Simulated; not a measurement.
# AlCl2 (I4/mmm) in the unnamed code: convergence with k mesh

Aim: find how far k mesh must go before the results for AlCl2 settle, at LDA. This setting moves, with any that are tied to it; all else stays.

Everything below comes from runs of the unnamed code. Logs are shortened: lines on timing, memory, paths and dates and some standing lists are left out, and cuts for length are marked.

## 1. Starting point

The structure is tetragonal, space group I4/mmm (No. 139). Conventional cell: a = 4.553 Å, b = 4.553 Å, c = 7.131 Å, α = 90.00°, β = 90.00°, γ = 90.00°. Al (site symmetry 4/mmm) is surrounded by 2 Cl at 1.71 Å. Around Cl (site symmetry 4mm) lie 1 Al at 1.71 Å.

The cell was built by a generator and needn't be a form met in nature.

## 2. With k mesh 3 × 3 × 3

The input, input.yaml:

```yaml
crystal:
  lattice:
    - [-2.27655657, 2.27655657, 3.56547461]
    - [2.27655657, -2.27655657, 3.56547461]
    - [2.27655657, 2.27655657, -3.56547461]
  atoms:
    - { symbol: Al, position: [0.5, 0.5, 0.0] }
    - { symbol: Cl, position: [0.73953611, 0.73953611, 0.0] }
    - { symbol: Cl, position: [0.26046389, 0.26046389, 0.0] }
hamiltonian:
  xc: lda
  pseudopotentials: { kind: paw, source: jth, xc_functional: pbe }
kpoints:
  mp_grid: { grid: [3, 3, 3] }
scf:
  occupations: { method: cold, width: 0.1 }
output:
  forces: true
  stress: true
  eigenvalues: true
```

Potentials or basis: JTH PAW.

Started as:

```console
$ dft run input.yaml --threads 2 --pin off --max-ram 5632MiB --backend cpu --events-out ev --progress --plain --runs-dir out
```

Wall time 0.62 s (2 threads of Arm Neoverse V2, shared host); peak memory 0.3 GiB.

Results:

```yaml
Free_energy: -2597.2672 eV
Pressure: 37.1 GPa
Largest_force: 14.417 eV/Å
Band_gap_on_the_k_mesh: none (metal or under the smearing width)
```

## 3. With k mesh 4 × 4 × 4

input.yaml: that of step 2 with these lines changed.

```diff
@@ -13,3 +13,3 @@
 kpoints:
-  mp_grid: { grid: [3, 3, 3] }
+  mp_grid: { grid: [4, 4, 4] }
 scf:
```

Potentials or basis: JTH PAW.

Started as:

```console
$ dft run input.yaml --threads 2 --pin off --max-ram 5632MiB --backend cpu --events-out ev --progress --plain --runs-dir out
```

It took 1.1 s on 2 threads of Arm Neoverse V2, shared host; peak memory 0.33 GiB.

Results:

```yaml
Free_energy: -2597.3546 eV
Pressure: 36.1 GPa
Largest_force: 14.464 eV/Å
Band_gap_on_the_k_mesh: none (metal or under the smearing width)
```

## 4. With k mesh 5 × 5 × 5

input.yaml: that of step 3 with these lines changed.

```diff
@@ -13,3 +13,3 @@
 kpoints:
-  mp_grid: { grid: [4, 4, 4] }
+  mp_grid: { grid: [5, 5, 5] }
 scf:
```

Started as:

```console
$ dft run input.yaml --threads 2 --pin off --max-ram 5632MiB --backend cpu --events-out ev --progress --plain --runs-dir out
```

Run time: 1.4 s. Hardware: 2 threads of Arm Neoverse V2, shared host; peak memory 0.35 GiB.

What came out:

* Free energy: -2597.3448 eV
* Pressure: 36.0 GPa
* Largest force: 14.379 eV/Å
* Band gap on the k mesh: none (metal or under the smearing width)

## 5. With k mesh 6 × 6 × 6

input.yaml: that of step 4 with these lines changed.

```diff
@@ -13,3 +13,3 @@
 kpoints:
-  mp_grid: { grid: [5, 5, 5] }
+  mp_grid: { grid: [6, 6, 6] }
 scf:
```

Started as:

```console
$ dft run input.yaml --threads 2 --pin off --max-ram 5632MiB --backend cpu --events-out ev --progress --plain --runs-dir out
```

Run time: 2.1 s. Hardware: 2 threads of Arm Neoverse V2, shared host; peak memory 0.39 GiB.

Results:

```
Free energy            : -2597.3507 eV
Pressure               : 36.5 GPa
Largest force          : 14.423 eV/Å
Band gap on the k mesh : none (metal or under the smearing width)
```

## 6. With k mesh 7 × 7 × 7

input.yaml: that of step 5 with these lines changed.

```diff
@@ -13,3 +13,3 @@
 kpoints:
-  mp_grid: { grid: [6, 6, 6] }
+  mp_grid: { grid: [7, 7, 7] }
 scf:
```

Potentials or basis: JTH PAW.

Started as:

```console
$ dft run input.yaml --threads 2 --pin off --max-ram 5632MiB --backend cpu --events-out ev --progress --plain --runs-dir out
```

It took 2.8 s on 2 threads of Arm Neoverse V2, shared host; peak memory 0.41 GiB.

Results (log left out):

```
Free energy            : -2597.3422 eV
Pressure               : 36.3 GPa
Largest force          : 14.410 eV/Å
Band gap on the k mesh : none (metal or under the smearing width)
```

## 7. With k mesh 9 × 9 × 9

input.yaml: that of step 6 with these lines changed.

```diff
@@ -13,3 +13,3 @@
 kpoints:
-  mp_grid: { grid: [7, 7, 7] }
+  mp_grid: { grid: [9, 9, 9] }
 scf:
```

Started as:

```console
$ dft run input.yaml --threads 2 --pin off --max-ram 5632MiB --backend cpu --events-out ev --progress --plain --runs-dir out
```

It took 5 s on 2 threads of Arm Neoverse V2, shared host; peak memory 0.48 GiB.

It converged, with:

```
Free energy            : -2597.3478 eV
Pressure               : 36.2 GPa
Largest force          : 14.452 eV/Å
Band gap on the k mesh : none (metal or under the smearing width)
```

## 8. With k mesh 11 × 11 × 11

input.yaml: that of step 7 with these lines changed.

```diff
@@ -13,3 +13,3 @@
 kpoints:
-  mp_grid: { grid: [9, 9, 9] }
+  mp_grid: { grid: [11, 11, 11] }
 scf:
```

Started as:

```console
$ dft run input.yaml --threads 2 --pin off --max-ram 5632MiB --backend cpu --events-out ev --progress --plain --runs-dir out
```

Run time: 8.3 s. Hardware: 2 threads of Arm Neoverse V2, shared host; peak memory 0.59 GiB.

It converged, with:

```yaml
Free_energy: -2597.3466 eV
Pressure: 36.2 GPa
Largest_force: 14.427 eV/Å
Band_gap_on_the_k_mesh: none (metal or under the smearing width)
```

## 9. With k mesh 14 × 14 × 14

input.yaml: that of step 8 with these lines changed.

```diff
@@ -13,3 +13,3 @@
 kpoints:
-  mp_grid: { grid: [11, 11, 11] }
+  mp_grid: { grid: [14, 14, 14] }
 scf:
```

Potentials or basis: JTH PAW.

Started as:

```console
$ dft run input.yaml --threads 2 --pin off --max-ram 5632MiB --backend cpu --events-out ev --progress --plain --runs-dir out
```

The program printed:

```text
Warning: the checks of this Al dataset prove no rule for summing its radial tables, as where they were carried onto another mesh than they were made on, and Gregory's rule is taken, under which a leading mesh point left out moves its sums only by what lay on the interval it spanned. That does not make them correct, and they differ from Quantum ESPRESSO's on this file; a re-export a fraction of a mesh step off can move them. hamiltonian.pseudopotentials.radial_quadrature: simpson_from_first_knot sums it by `pw.x`'s rule; on a PAW file no value gives `pw.x`'s numbers. What more to know: hamiltonian.pseudopotentials.radial_quadrature, in the input reference
Warning: the checks of this Cl dataset prove no rule for summing its radial tables, as where they were carried onto another mesh than they were made on, and Gregory's rule is taken, under which a leading mesh point left out moves its sums only by what lay on the interval it spanned. That does not make them correct, and they differ from Quantum ESPRESSO's on this file; a re-export a fraction of a mesh step off can move them. hamiltonian.pseudopotentials.radial_quadrature: simpson_from_first_knot sums it by `pw.x`'s rule; on a PAW file no value gives `pw.x`'s numbers. What more to know: hamiltonian.pseudopotentials.radial_quadrature, in the input reference
Warning: RAYON_NUM_THREADS=2 ignored (pool sized by the plan → 2); use --threads N
Engine: dft, aarch64-unknown-linux-gnu
Pseudopotentials: kind: paw
Pseudopotential: Al, paw, valence charge 3, recommended cutoff 570 eV (normal), Al.paw
Pseudopotential: Cl, paw, valence charge 7, recommended cutoff 930 eV (normal), Cl.paw
Functional definition: SPW92
  exchange = slater_x
  correlation = pw_c
Crystal: 3 atoms, lattice volume = 73.915 Å³
Basis set: ecut = 930 eV, 4685 PW (Γ)
Bands: 13, of which v1, the nominal top of the filled ones, is band 9 counted from 1 (8 counted from 0)
Symmetry: 16 space group operations
Space group: I4/mmm (ITA 139), of the structure as read, at distance tolerance 4.2e-5 Å
k-points: 244 of 2744
Non-local potential: Al, projectors of the file, l = 0: 2, l = 1: 2
Non-local potential: Cl, projectors of the file, l = 0: 2, l = 1: 2
PAW form: soft (Blöchl's): semilocal exchange-correlation on the pseudo side does not see the compensation charge
PAW frozen core: Al, regenerated for the run's functional, and the local potential with it (the file was generated under x = pbe(κ = 0.804, μ = 0.2195149727645171), c = pbe(β = 0.06672455060314922))
PAW frozen core: Cl, regenerated for the run's functional, and the local potential with it (the file was generated under x = pbe(κ = 0.804, μ = 0.2195149727645171), c = pbe(β = 0.06672455060314922))
PAW one-centre angular grid: Al, 110 points (default); XC on 64 Gauss nodes
PAW one-centre angular grid: Cl, 110 points (default); XC on 64 Gauss nodes
Initial density: superposition of atomic densities (chi_scale 0.1, normalization cell, long waves kept (reshape's long-wave potential 0.00 eV rms))
Initial wavefunctions: pseudopotential atomic-orbital guess
Functional: x = slater, c = lda
SCF iter   1: F=—  HF=-2598.987230 eV  |F-HF|=—  |Δ(HF+E_count)|=         —  Δρ=9.36e-2  dr2=4.13e0  ethr=3.10e-3  ⟨swp⟩=15.8  Hψ=45330  notcnv=0
preconditioner: auto → Kerker (q_TF=auto, 2.136 Å⁻¹)  [metal: Δε(μ)=0.006 eV  Ē_g=9.761 eV  σ=0.100 eV  W_gap=0.04  n_scr=14 (ndim 8)  ℏωp=15.6 eV  f_vac=0.001  D(μ)=1.99/eV (n_scr^D=14)]
SCF iter   2: F=—  HF=-2597.613899 eV  |F-HF|=—  |Δ(HF+E_count)|=    1.37e0  S|Δr|=    0.00e0  Δρ=4.25e-2  dr2=7.20e-1  ethr=3.10e-3  ⟨swp⟩=3.2  Hψ=9441  notcnv=0  defer=22
SCF iter   3: F=—  HF=-2597.352271 eV  |F-HF|=—  |Δ(HF+E_count)|=   2.62e-1  S|Δr|=    0.00e0  Δρ=7.05e-3  dr2=1.61e-2  ethr=3.10e-3  ⟨swp⟩=3.6  Hψ=7883  notcnv=0  defer=22
SCF iter   4: F=—  HF=-2597.348253 eV  |F-HF|=—  |Δ(HF+E_count)|=   4.02e-3  S|Δr|=    0.00e0  Δρ=2.26e-3  dr2=3.79e-3  ethr=9.48e-5  ⟨swp⟩=3.1  Hψ=7007  notcnv=0  defer=22
SCF iter   5: F=—  HF=-2597.347015 eV  |F-HF|=—  |Δ(HF+E_count)|=   1.24e-3  S|Δr|=    0.00e0  Δρ=3.77e-4  dr2=1.76e-4  ethr=2.23e-5  ⟨swp⟩=2.8  Hψ=5251  notcnv=0  defer=22
SCF iter   6: F=—  HF=-2597.346967 eV  |F-HF|=—  |Δ(HF+E_count)|=   4.83e-5  S|Δr|=    0.00e0  Δρ=1.06e-4  dr2=1.16e-5  ethr=1.04e-6  ⟨swp⟩=2.2  Hψ=5391  notcnv=0  defer=22
SCF iter   7: F=—  HF=-2597.346924 eV  |F-HF|=—  |Δ(HF+E_count)|=   4.29e-5  S|Δr|=    0.00e0  Δρ=5.53e-5  dr2=2.15e-6  ethr=6.83e-8  ⟨swp⟩=3.3  Hψ=6608  notcnv=0  defer=22
SCF iter   8: F=-2597.346923 eV  HF=-2597.346923 eV  |F-HF|=2.70e-8  |Δ(HF+E_count)|=   3.63e-7  S|Δr|=    0.00e0  Δρ=1.05e-5  dr2=8.37e-8  ethr=5.88e-10  ⟨swp⟩=11.6  Hψ=29074  notcnv=0
SCF 1 converged in 8 iterations: F = -2597.346923 eV  dr2 = 8.37e-8
SCF converged after 8 iterations
Stability not checked: this state was not tested for a lower state beside it, because cold or Methfessel-Paxton smearing, or corrected tetrahedra, fill the levels in a way that the test cannot read (fill_not_monotonic; see scf.lower_state_search)
Free energy (F): -2597.346923 eV
Harris-Foulkes:  -2597.346923 eV  (|F-HF|=2.70e-8)
Internal energy: -2597.345746 eV  (E = F + TS)
E sigma→0 (E₀):  -2597.346531 eV
Entropy (-TS):   -0.001178 eV (-0.393 meV/atom)
Fermi energy:    5.763588 eV
--- Per-component energies (eV) ---
  E_band       = -66.850515
  E_kinetic    = 393.789976
  E_local      = -708.148380  (includes V_loc(G=0)·N_el)
  E_nonlocal   = 125.830135
  E_hartree    = 195.033960
  E_xc         = -286.262288
  E_vxc        = -302.232561  (∫ρ·V_xc dr)
  E_paw        = -1658.995443  (= ΣΔE_a)
  E_vpaw       = 33.838909  (= ΣTr[D̂ρ^β])
  E_aug_tail   = 0.000925  (compensation charges beyond the density's cutoff)
  E_ewald      = -659.031089
  E_core_change = 0.436459  (= ΣΔE_core)
  E_smearing   = -0.001178  (= −TS)
  E_closure    = 0.000000  (closes the sum)
  Σ components = -2597.346923   (vs F -2597.346923, Δ=0.00e0)
--- Forces (eV/Å), atoms counted from 1 ---
  atom   1  Al    -0.00000000     0.00000000     0.00000000
  atom   2  Cl    -0.00000000     0.00000000    14.43086355
  atom   3  Cl    -0.00000000     0.00000000   -14.43086355
  max |Σ_I F_I| component: 2.43e-17 eV/Å
--- Stress (GPa, compression-positive) ---
        1.656155       0.000000       0.000000
        0.000000       1.656155      -0.000000
        0.000000      -0.000000     105.415054
  P = ⅓ Tr σ = 36.2425 GPa (362.425 kbar)
--- Band table (eV; the first three rows and the last of 244) ---
  k-point 0: bands = ["-14.0792", "-12.6958", "-2.9009", "-1.8609", "-1.6490", "-1.6490", "-0.0458", "-0.0458", "3.9242", "6.6546", "6.6546", "9.3563", "10.0675"]
  k-point 1: bands = ["-14.0591", "-12.7162", "-2.9320", "-1.8704", "-1.6797", "-1.5303", "-0.2372", "-0.0351", "4.0704", "6.5098", "6.7269", "9.5022", "10.1612"]
  k-point 2: bands = ["-14.0017", "-12.7726", "-3.0162", "-1.8523", "-1.7635", "-1.2359", "-0.7185", "-0.0051", "4.4383", "6.1760", "6.9607", "9.9295", "10.3335"]
  k-point 243: bands = ["-13.5011", "-13.2505", "-4.0207", "-2.1773", "-2.1773", "-1.3470", "0.3361", "0.3361", "6.9405", "6.9457", "9.3448", "9.3448", "9.6216"]
```

Run time: 16 s. Hardware: 2 threads of Arm Neoverse V2, shared host; peak memory 0.85 GiB.

What came out:

| Quantity | Value |
| --- | --- |
| Free energy | -2597.3469 eV |
| Pressure | 36.2 GPa |
| Largest force | 14.431 eV/Å |
| Band gap on the k mesh | none (metal or under the smearing width) |

## 10. Summary

```tsv
k mesh	energy less the tightest run, at zero smearing (meV/atom)	pressure (GPa)	largest force (eV/Å)	SCF cycles	CPU time (s)	peak memory (GiB)
3 × 3 × 3	26.06	37.12	14.417	8	1.1	0.3
4 × 4 × 4	-2.09	36.08	14.464	8	2	0.33
5 × 5 × 5	0.10	36.05	14.379	8	2.7	0.35
6 × 6 × 6	-0.91	36.48	14.423	8	4.1	0.39
7 × 7 × 7	1.78	36.29	14.410	8	5.4	0.41
9 × 9 × 9	-0.36	36.19	14.452	8	9.9	0.48
11 × 11 × 11	0.22	36.22	14.427	8	16	0.59
14 × 14 × 14	0.00	36.24	14.431	8	32	0.85
```

Against the tightest run, the energy stays within 1 meV/atom from 9 × 9 × 9 on; the pressure stays within 0.1 GPa from 7 × 7 × 7 on; the largest force stays within 0.005 eV/Å from 11 × 11 × 11 on. Meshes of other sizes hit other points, so gaps and Fermi surfaces needn't settle smoothly. The tightest run that finished is the yardstick and may itself not be fully converged.

Caveats: the pressure on the cell as given is tens of GPa; an odd number of electrons without spin polarisation forces a metal; a magnetic or distorted state may lie lower.
